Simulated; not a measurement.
# TaVH4: a trial structure relaxed, part 4 of 4

Aim: relax TaVH4 from this start, zircon type (I4_1/amd, No. 141), and see where it ends.

DFT PBE, scalar-relativistic, plane waves, PAW. The steps go on from the part before.

### 5 Changed: dr2_threshold 1.0e-11

The input, input.yaml:

```yaml
crystal:
  lattice:
    - [-2.7276130708, 2.7276130708, 3.1757554239]
    - [2.7276130708, -2.7276130708, 3.1757554239]
    - [2.7276130708, 2.7276130708, -3.1757554239]
  atoms:
    - { symbol: Ta, position: [0.75, 0.25, 0.5] }
    - { symbol: Ta, position: [0.0, 0.0, 0.0] }
    - { symbol: V, position: [0.25, 0.75, 0.5] }
    - { symbol: V, position: [0.5, 0.5, 0.0] }
    - { symbol: H, position: [0.106792628, 0.2666017376, 0.8401908903] }
    - { symbol: H, position: [0.0166017376, 0.6764108473, 0.6598091097] }
    - { symbol: H, position: [0.4264108473, 0.2666017376, 0.1598091097] }
    - { symbol: H, position: [0.0166017376, 0.356792628, 0.3401908903] }
    - { symbol: H, position: [0.643207372, 0.9833982624, 0.6598091097] }
    - { symbol: H, position: [0.7333982624, 0.893207372, 0.1598091097] }
    - { symbol: H, position: [0.3235891527, 0.9833982624, 0.3401908903] }
    - { symbol: H, position: [0.7333982624, 0.5735891527, 0.8401908903] }
basis:
  ecutwfc: 420
kpoints:
  mp_grid: { grid: [10, 10, 10] }
hamiltonian:
  xc: pbe
scf:
  occupations: { method: gaussian, width: 0.1 }
  convergence: { dr2_threshold: 1.0e-11 }
output:
  forces: true
  eigenvalues: true
  stress: true
```

Launch:

```console
dft run input.yaml --threads 1 --pin off --max-ram 2560MiB --backend cpu --events-out ev --progress --plain --runs-dir out
```

The program printed, cut to the lines that bear on the results:

```text
Warning: RAYON_NUM_THREADS=1 ignored (pool sized by the plan → 1); use --threads N
[...]
Pseudopotentials: kind: paw
Pseudopotential: Ta, paw, valence charge 13, recommended cutoff 420 eV (normal), Ta.paw
Pseudopotential: V, paw, valence charge 13, recommended cutoff 420 eV (normal), V.paw
Pseudopotential: H, paw, valence charge 1, recommended cutoff 420 eV (normal), H.paw
Functional definition: PBE
[...]
Crystal: 12 atoms, lattice volume = 94.509 Å³
[...]
  atom   5  H      0.00000000    -0.00084237    -0.00145137
  atom   6  H      0.00084237     0.00000000    -0.00145137
  atom   7  H     -0.00000000     0.00084237    -0.00145137
  atom   8  H     -0.00084237     0.00000000    -0.00145137
[...]
--- Stress (GPa, compression-positive) ---
       -0.008163       0.000000      -0.000000
        0.000000      -0.008163       0.000000
       -0.000000       0.000000       0.038566
  P = ⅓ Tr σ = 0.0074 GPa (0.074 kbar)
--- Band table (eV; the first three rows and the last of 102) ---
[...]
```

Wall time 27 s (1 thread of Arm Neoverse V1, shared host); peak memory 0.56 GiB.

| run | ending | energy change | pressure (GPa) | gap (eV) | force (eV/Å) | cycles | time |
| --- | --- | --- | --- | --- | --- | --- | --- |
| step 4 | converged | 0 | 0.0 | 0.00 | 0.00 | - | 2 min |
| variant | converged | 0.0 meV/atom | 0.0 | 0.00 | 0.00 | 10 | 27 s |

With the changed convergence setting the energy agrees within 0.5 meV/atom.

### 6 Results

This closing draws on all 4 parts. Changes of volume or cell count from the first structure of part 1.

Formation energies count from the elements, computed with the same settings in runs not shown here.

| quantity | value |
| --- | --- |
| cell (conventional) | a = 5.455 Å, b = 5.455 Å, c = 6.352 Å, α = 90.00°, β = 90.00°, γ = 90.00° |
| space group | I4_1/amd (No. 141) |
| volume | 7.88 Å³/atom |
| gap on the mesh | none (metal) |
| formation energy from the elements | +0.119 eV/atom |

The space group stayed I4_1/amd, and from the first guess the volume went from 7.55 to 7.88 Å³/atom. The formation energy of +0.12 eV/atom is positive, so the elements lie lower than this structure; another structure of the compound can lie lower. Spin-orbit coupling is left out for Ta.
